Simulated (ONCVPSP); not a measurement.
# An ONCV potential for Cu, from input to tests

Do these settings give a usable potential? It is generated, then checked for transferability, scattering, ghosts and hardness.

The numbers are computed with ONCVPSP 4.0.1.1 (patched build) (PBEsol, scalar-relativistic, spin-unpolarised reference atom).

## (1) Starting point

The settings as typed:

| Quantity | Value |
| --- | --- |
| element | copper (Cu, Z = 29) |
| type | optimised norm-conserving Vanderbilt (ONCV) |
| frozen core | [Ne] |
| valence charge | 19 |
| reference configuration | 3s2 3p6 3d10 4s1 |
| partial waves | 3s+4s: rc 1.10 bohr, ncon 3, nbas 7, qcut 8.7 1/bohr, 2 projectors; 3p: rc 1.10 bohr, ncon 3, nbas 8, qcut 12.7 1/bohr, 3 projectors, debl 2.2 Ha; 3d: rc 0.80 bohr, ncon 3, nbas 8, qcut 14.2 1/bohr, 1 projector |
| local potential | polynomial inside 0.70 bohr (lpopt 2, dvloc0 -1 Ha) |
| core correction | polynomial model core, fcfact 0.6 |

An earlier all-electron run gives the scale for the radii.

All-electron outer shells of the reference configuration (PBEsol, scalar-relativistic, ld1.x):

```
shell  level (eV)  outermost node (bohr)  outermost maximum (bohr)
   2p     -916.42                      –                      0.16
   3s     -114.40                   0.29                      0.61
   3p      -72.00                   0.26                      0.62
   3d       -5.06                      –                      0.60
   4s       -4.61                   0.89                      2.27
   4p       -0.64                   0.98                      3.56
```

## (2) The generation run

Contents of Cu.dat:

```
# ATOM AND REFERENCE CONFIGURATION
# atsym  z   nc   nv     iexc    psfile
  Cu 29.00    3    4  -116133      upf
#
#   n    l    f
    1    0    2.00
    2    0    2.00
    2    1    6.00
    3    0    2.00
    3    1    6.00
    3    2   10.00
    4    0    1.00
#
# PSEUDOPOTENTIAL AND OPTIMIZATION
# lmax
    2
#
#   l,   rc,      ep,       ncon, nbas, qcut
    0    1.10    0.00    3    7    8.70
    1    1.10    0.00    3    8   12.70
    2    0.80    0.00    3    8   14.20
#
# LOCAL POTENTIAL
# lloc, lpopt,  rc(5),   dvloc0
    4    2    0.70   -1.00
#
# VANDERBILT-KLEINMAN-BYLANDER PROJECTORs
# l, nproj, debl
    0    2    1.20
    1    3    2.20
    2    1    0.90
#
# MODEL CORE CHARGE
# icmod, fcfact, rcfact
    1    0.60    0.00
#
# LOG DERIVATIVE ANALYSIS
# epsh1, epsh2, depsh
   -6.00    5.00    0.04
#
# OUTPUT GRID
# rlmax, drl
    6.00    0.01
#
# TEST CONFIGURATIONS
# ncnf
    4
# nvcnf
#   n    l    f
    4
    3    0    2.00
    3    1    6.00
    3    2   10.00
    4    0    0.00
#
    4
    3    0    2.00
    3    1    6.00
    3    2    9.00
    4    0    0.00
#
    4
    3    0    2.00
    3    1    6.00
    3    2    8.00
    4    0    0.00
#
    4
    3    0    2.00
    3    1    6.00
    3    2   10.00
    4    0    0.50
#
```

On the command line:

```
$ oncvpsp.x < Cu.dat > Cu.out
```

Output in Cu.out (without the consistency checks and plot data):

```text
ONCVPSP  (Optimized Norm-Conservinng Vanderbilt PSeudopotential)
scalar-relativistic version 4.0.1.1, modified

#   n    l    f        energy (Ha)
    1    0    2.00    -3.2497347E+02
    2    0    2.00    -3.9007500E+01
    2    1    6.00    -3.3677990E+01
    3    0    2.00    -4.2042910E+00
    3    1    6.00    -2.6459231E+00
    3    2   10.00    -1.8594224E-01
    4    0    1.00    -1.6936025E-01

Reference configufation results
  iterations    41
  all-electron total energy (Ha)   -1.65349048D+03

Begin loop to  construct optimized pseudo wave functions
and semi-local pseudopoentials for all angular momenta

Calculating optimized projector #   1

 for l=   0

    Fraction of norm inside rc  0.914840
    Optimizing pswf for qcut=   8.69 a_B^-1,  ecut=  37.77 Ha
    Residual kinetic energy error=  9.39D-05 Ha

    Energy error per electron        Cutoff
         Ha          eV             Ha
         0.01000     0.27211       12.41
         0.00100     0.02721       29.01
         0.00010     0.00272       38.13
         0.00001     0.00027      146.89

Calculating optimized projector #   2

 for l=   0

    Fraction of norm inside rc  0.025475
    Optimizing pswf for qcut=   8.69 a_B^-1,  ecut=  37.77 Ha
    Residual kinetic energy error=  3.54D-05 Ha

    Energy error per electron        Cutoff
         Ha          eV             Ha
         0.01000     0.27211        8.79
         0.00100     0.02721       22.41
         0.00010     0.00272       33.76
         0.00001     0.00027       59.95

WARNING wellstate: negative energy specified for n= 4 l=  1
WARNING scattering state with energy  0.25000000
WARNING will be used for the first projector

   Wellstate for l =  1  n =  4
     eigenvalue =   0.2500
     asymptotic potential =   0.7500
     half-point radius =  3.4719

   Wellstate for l =  1  n =  5
     eigenvalue =   2.4500
     asymptotic potential =   2.9500
     half-point radius =  2.7059

Calculating optimized projector #   1

 for l=   1

    Fraction of norm inside rc  0.874375
    Optimizing pswf for qcut=  12.71 a_B^-1,  ecut=  80.83 Ha
    Residual kinetic energy error=  1.21D-08 Ha

    Energy error per electron        Cutoff
         Ha          eV             Ha
         0.01000     0.27211       36.83
         0.00100     0.02721       47.18
         0.00010     0.00272       56.28
         0.00001     0.00027       64.04

Calculating optimized projector #   2

 for l=   1

    Fraction of norm inside rc  0.035492
    Optimizing pswf for qcut=  12.71 a_B^-1,  ecut=  80.83 Ha
    Residual kinetic energy error=  3.76D-09 Ha

    Energy error per electron        Cutoff
         Ha          eV             Ha
         0.01000     0.27211       26.10
         0.00100     0.02721       37.33
         0.00010     0.00272       47.48
         0.00001     0.00027       56.26

Calculating optimized projector #   3

 for l=   1

    Fraction of norm inside rc  0.050306
    Optimizing pswf for qcut=  12.71 a_B^-1,  ecut=  80.83 Ha
    Residual kinetic energy error=  1.74D-08 Ha

    Energy error per electron        Cutoff
         Ha          eV             Ha
         0.01000     0.27211       29.62
         0.00100     0.02721       40.57
         0.00010     0.00272       50.51
         0.00001     0.00027       58.19

Calculating optimized projector #   1

 for l=   2

    Fraction of norm inside rc  0.451431
    Optimizing pswf for qcut=  14.17 a_B^-1,  ecut= 100.46 Ha
    Residual kinetic energy error=  9.97D-04 Ha

    Energy error per electron        Cutoff
         Ha          eV             Ha
         0.01000     0.27211       83.47
         0.00100     0.02721      100.88
         0.00010     0.00272      404.83

Construct Vanderbilt / Kleinmman-Bylander projectors

B matrix Hermiticity error, ll=   0
   1   2    4.2899E-04

  Orthonormal projector coefficients  1.2233E+01  3.0473E+00

B matrix Hermiticity error, ll=   1
   1   2    3.3349E-04
   1   3   -6.9683E-04
   2   3    8.8058E-05

  Orthonormal projector coefficients  5.0881E+00  1.6219E+00  1.1971E-01

Model core correction analysis
  based on d2Exc/dn_idn_j

d2excae - all-electron derivatives

   -4.167400D-02   -3.836368D-02   -2.570817D-02   -1.035644D-03
   -3.847504D-02   -3.646545D-02   -2.459434D-02   -9.197598D-04
   -2.611097D-02   -2.492963D-02   -1.908383D-02   -5.967603D-04
   -1.178208D-03   -1.079070D-03   -7.437790D-04   -4.289871D-05

d2excps - pseudofunction derivatives with no core correction

   -4.981073D-02   -3.991385D-02   -2.846641D-02   -1.560604D-03
   -4.002599D-02   -3.792619D-02   -2.772960D-02   -9.884876D-04
   -2.886922D-02   -2.806467D-02   -2.093165D-02   -6.806212D-04
   -1.703402D-03   -1.147740D-03   -8.276629D-04   -7.142288D-05

rms 2nd derivative error    2.645906E-03

Polynomial model core charge

d2excps - pseudofunction derivatives with core correction

   -3.746947D-02   -3.605419D-02   -2.654230D-02   -9.153129D-04
   -3.616532D-02   -3.594205D-02   -2.651421D-02   -7.917288D-04
   -2.694472D-02   -2.684926D-02   -2.010964D-02   -5.847185D-04
   -1.057795D-03   -9.509697D-04   -7.317532D-04   -3.773415D-05

rms 2nd derivative error    1.551143E-03

Pseudoatom total energy -197.233218

Diagnostic tests using Vanderbilt-Kleinman-Bylander pseudopotentials
  1 or more projectors used as specified by nproj input data

   l    rcore       rmatch      e in        delta e   norm test  slope test

   0   1.1036626   1.1371722  -4.2042910   0.0000720   1.0002603   1.0002661
   0   1.1036626   1.1371722  -0.1693602   0.0000077   1.0000748   1.0000578

   1   1.1036626   1.1371722  -2.6459231   0.0000041   1.0002038   1.0002249
   1   1.1036626   1.1371722   0.2500000   0.0000771   1.0004242   1.0004242
   1   1.1036626   1.1371722   2.4500000   0.0001913   1.0004472   1.0004472

   2   0.8037914   0.8281963  -0.1859422  -0.0002820   0.9998931   0.9991931

 Testing for bound ghosts
   n   l    E NL Schr. Eq   E Basis Diag.   E Cutoff

   1   0       -4.204219       -4.204265    155.68
   2   0       -0.169353        0.124275    155.68

   2   1       -2.645919       -2.645831    325.10

   3   2       -0.186224       -0.116006    398.42

 Testing for highly-localized positive-energy ghosts
       l    <radius>/rc     E Basis Diag.   E Cutoff

Test configuration 0

   n   l     f        eae           eps        diff
   1   0  2.0000 -324.97347039
   2   0  2.0000  -39.00749990
   2   1  6.0000  -33.67798976
   3   0  2.0000   -4.20429104   -4.20421902    7.20D-05
   3   1  6.0000   -2.64592314   -2.64591903    4.11D-06
   3   2 10.0000   -0.18594224   -0.18622427   -2.82D-04
   4   0  1.0000   -0.16936025   -0.16935255    7.70D-06

    Total energies and differences
      AE_ref= -1.65349048D+03  AE_tst= -1.65349048D+03  dif=  0.00D+00
      PS_ref= -1.97233218D+02  PS_tst= -1.97233218D+02  dif=  2.25D-12
      PSP excitation error= -2.25D-12

Test configuration 1

   n   l     f        eae           eps        diff
   1   0  2.0000 -325.28907822
   2   0  2.0000  -39.31314948
   2   1  6.0000  -33.98450218
   3   0  2.0000   -4.51954537   -4.51904363    5.02D-04
   3   1  6.0000   -2.96243084   -2.96210701    3.24D-04
   3   2 10.0000   -0.50135177   -0.50169044   -3.39D-04

    Total energies and differences
      AE_ref= -1.65349048D+03  AE_tst= -1.65319260D+03  dif=  2.98D-01
      PS_ref= -1.97233218D+02  PS_tst= -1.96935386D+02  dif=  2.98D-01
      PSP excitation error=  4.60D-05

Test configuration 2

   n   l     f        eae           eps        diff
   1   0  2.0000 -325.91458699
   2   0  2.0000  -39.95090070
   2   1  6.0000  -34.62084051
   3   0  2.0000   -5.14282741   -5.14370214   -8.75D-04
   3   1  6.0000   -3.58067272   -3.58135948   -6.87D-04
   3   2  9.0000   -1.08797326   -1.08879462   -8.21D-04

    Total energies and differences
      AE_ref= -1.65349048D+03  AE_tst= -1.65240935D+03  dif=  1.08D+00
      PS_ref= -1.97233218D+02  PS_tst= -1.96151505D+02  dif=  1.08D+00
      PSP excitation error= -5.79D-04

Test configuration 3

psatom: WARNING lschvkbb convergence error n,l,iter=   3   2   3
ea(ii),et,emin,emax -1.862243E-01 -2.048467E-01 -2.048467E-01 -2.048467E-01
run_config: WARNING for fully non-local PS atom, stg. 1
 WARNING no output for configuration 4

Test configuration 4

psatom: WARNING lschvkbb convergence error n,l,iter=   3   2  41
ea(ii),et,emin,emax -2.832617E-01 -3.115878E-01 -3.115878E-01 -3.115878E-01
run_config: WARNING for fully non-local PS atom, stg. 1
 WARNING no output for configuration 5
```

Wall time 5.7 s (1 thread of Neoverse-N1, shared host).

The projector energies used in the p channel were -2.646, 0.250, 2.450 Ha; the program set a typed value aside.

Partial waves on a coarse radial grid (AE all-electron, PS pseudo):

| r (bohr) | 3s AE | 3s PS |
| --- | --- | --- |
| 0.055 | 0.1668 | 0.1674 |
| 0.110 | -0.4919 | 0.3316 |
| 0.165 | -0.7056 | 0.4893 |
| 0.220 | -0.5038 | 0.6376 |
| 0.275 | -0.1047 | 0.7734 |
| 0.330 | 0.3280 | 0.8939 |
| 0.385 | 0.7052 | 0.9964 |
| 0.440 | 0.9914 | 1.0787 |
| 0.495 | 1.1813 | 1.1388 |
| 0.550 | 1.2855 | 1.1755 |
| 0.605 | 1.3218 | 1.1891 |
| 0.660 | 1.3069 | 1.1804 |
| 0.715 | 1.2562 | 1.1514 |
| 0.770 | 1.1824 | 1.1049 |
| 0.825 | 1.0952 | 1.0441 |
| 0.880 | 1.0017 | 0.9724 |
| 0.935 | 0.9072 | 0.8934 |
| 0.990 | 0.8149 | 0.8103 |
| 1.045 | 0.7272 | 0.7264 |
| 1.100 | 0.6455 | 0.6453 |
| 1.155 | 0.5703 | 0.5702 |
| 1.210 | 0.5020 | 0.5018 |
| 1.265 | 0.4403 | 0.4402 |
| 1.320 | 0.3853 | 0.3852 |
| 1.375 | 0.3362 | 0.3361 |
| 1.430 | 0.2928 | 0.2927 |

Densities times 4π (e/bohr³); a dash where the program caps the true core:

| r (bohr) | pseudo valence | true core | model core |
| --- | --- | --- | --- |
| 0.055 | 20.69 | – | 912.8 |
| 0.165 | 35.75 | – | 697.8 |
| 0.275 | 66.29 | 279.4 | 257 |
| 0.385 | 88.73 | 43.3 | 43.3 |
| 0.495 | 83.41 | 6.04 | 6.04 |
| 0.605 | 61.38 | 0.8155 | 0.8155 |
| 0.715 | 39.83 | 0.1082 | 0.1082 |
| 0.825 | 25.23 | 0.01439 | 0.01439 |
| 0.935 | 15.72 | 0.001922 | 0.001922 |
| 1.045 | 9.742 | 0.0002589 | 0.0002589 |
| 1.155 | 6.117 | 3.559e-05 | 3.559e-05 |
| 1.265 | 3.934 | 4.935e-06 | 4.935e-06 |
| 1.375 | 2.607 | 7.255e-07 | 7.255e-07 |

## (3) Transferability, from the output's test configurations

2 tests gave no usable energy difference (3s2 3p6 3d8 4s0; 3s2 3p6 3d10 4s0.5).

Energies count from the reference configuration 3s2 3p6 3d10 4s1; the error is all-electron less pseudo.

```tsv
valence configuration	charge	ΔE all-electron (eV)	error AE − PS (meV)
3s2 3p6 3d10 4s0	+1	8.106	+1.3
3s2 3p6 3d9 4s0	+2	29.419	-16
```

## (4) Logarithmic derivatives

Taken from the files of the generation run. The phase is arctan(r·R′/R) of the radial function R, unwrapped, with energies in Ha. A pole is an energy at which the radial function vanishes at the test radius. The pseudo phase is shifted by a multiple of π to meet the all-electron one at the reference energy. Levels narrower than the energy grid can be missing from the poles. The last column is the largest difference on the grid between −0.5 and +0.5 Ha.

```tsv
channel	radius (bohr)	reference (Ha)	poles AE	poles PS	window around the reference with phases within 0.05 rad (Ha)	largest difference near zero (rad)
s	1.12	-0.17	-3.03	-3.03	the whole range	0.000
p	1.12	-2.65	-1.31	-1.31	the whole range	0.000
d	0.81	-0.19	4.39	4.68	the whole range	0.001
```

Phases (rad) along the scan:

| E (Ha) | d AE | d PS | p AE | p PS |
| --- | --- | --- | --- | --- |
| -5.96 | 0.931 | 0.940 | 1.024 | 1.024 |
| -5.40 | 0.866 | 0.876 | 0.911 | 0.911 |
| -4.84 | 0.783 | 0.794 | 0.714 | 0.714 |
| -4.28 | 0.676 | 0.688 | 0.326 | 0.327 |
| -3.72 | 0.534 | 0.548 | -0.351 | -0.351 |
| -3.16 | 0.348 | 0.361 | -0.953 | -0.953 |
| -2.60 | 0.108 | 0.120 | -1.269 | -1.269 |
| -2.04 | -0.173 | -0.165 | -1.438 | -1.438 |
| -1.48 | -0.462 | -0.458 | -1.545 | -1.545 |
| -0.92 | -0.716 | -0.715 | -1.622 | -1.622 |
| -0.36 | -0.919 | -0.919 | -1.685 | -1.685 |
| 0.20 | -1.074 | -1.074 | -1.741 | -1.741 |
| 0.76 | -1.192 | -1.191 | -1.797 | -1.797 |
| 1.32 | -1.284 | -1.282 | -1.856 | -1.856 |
| 1.88 | -1.358 | -1.353 | -1.924 | -1.924 |
| 2.44 | -1.418 | -1.411 | -2.008 | -2.008 |
| 3.00 | -1.470 | -1.460 | -2.118 | -2.118 |
| 3.56 | -1.514 | -1.502 | -2.275 | -2.274 |
| 4.12 | -1.553 | -1.538 | -2.506 | -2.506 |
| 4.68 | -1.589 | -1.571 | -2.846 | -2.845 |

## (5) Plane-wave cutoff and ghosts

From the same output: the cutoffs (Ha) at which the residual kinetic energy of the hardest occupied pseudo-wave falls to 1 and 0.1 mHa per electron are 101 Ha and 405 Ha.

The program's own ghost test: no bound ghost flagged; no localised positive-energy state flagged.

Cutoff (Ha) at which the first wave of each channel reaches a given error (Ha per electron):

| error | s | p | d |
| --- | --- | --- | --- |
| 1.0e-02 | 12.4 | 36.8 | 83.5 |
| 3.2e-03 | 23.8 | 42.2 | 91.7 |
| 1.0e-03 | 29.0 | 47.2 | 100.9 |
| 3.2e-04 | 33.0 | 52.1 | 217.1 |
| 1.0e-04 | 38.1 | 56.3 | 404.8 |
| 3.2e-05 | 106.1 | 60.5 | 632.6 |

## (6) Results

```
                                                quantity                                            value
  cutoffs for 1 and 0.1 mHa per electron, occupied waves                                101 Ha and 405 Ha
                                            bound ghosts                                       none found
                                          GHOST(+) flags                               none at low energy
                            largest test error (AE − PS)  -16 meV, for 3s2 3p6 3d9 4s0 (2 tests unsolved)
largest phase difference near zero energy, channels read                                        0.001 rad
 rms error of d²Exc/dn², without and with the model core                                2.65 and 1.55 mHa
                 projector energies reset by the program                       p: -2.646, 0.250, 2.450 Ha
```

The worst unpolarised test, 3s2 3p6 3d9 4s0, is off by 16 meV on 29.4 eV; by total energies transferability rates as good where solved. Of the tests 2 gave no usable energy difference, which is a warning in itself. The potential is very hard: the looser tolerance needs 101 Ha. The tighter tolerance needs 405 Ha, and converged work needs a cutoff nearer that. At the looser tolerance the 3d wave is the slowest; 3p needs 47 Ha. The program's ghost test flags no bound state. Near zero energy the phases of the channels with partial waves agree within 0.001 rad.
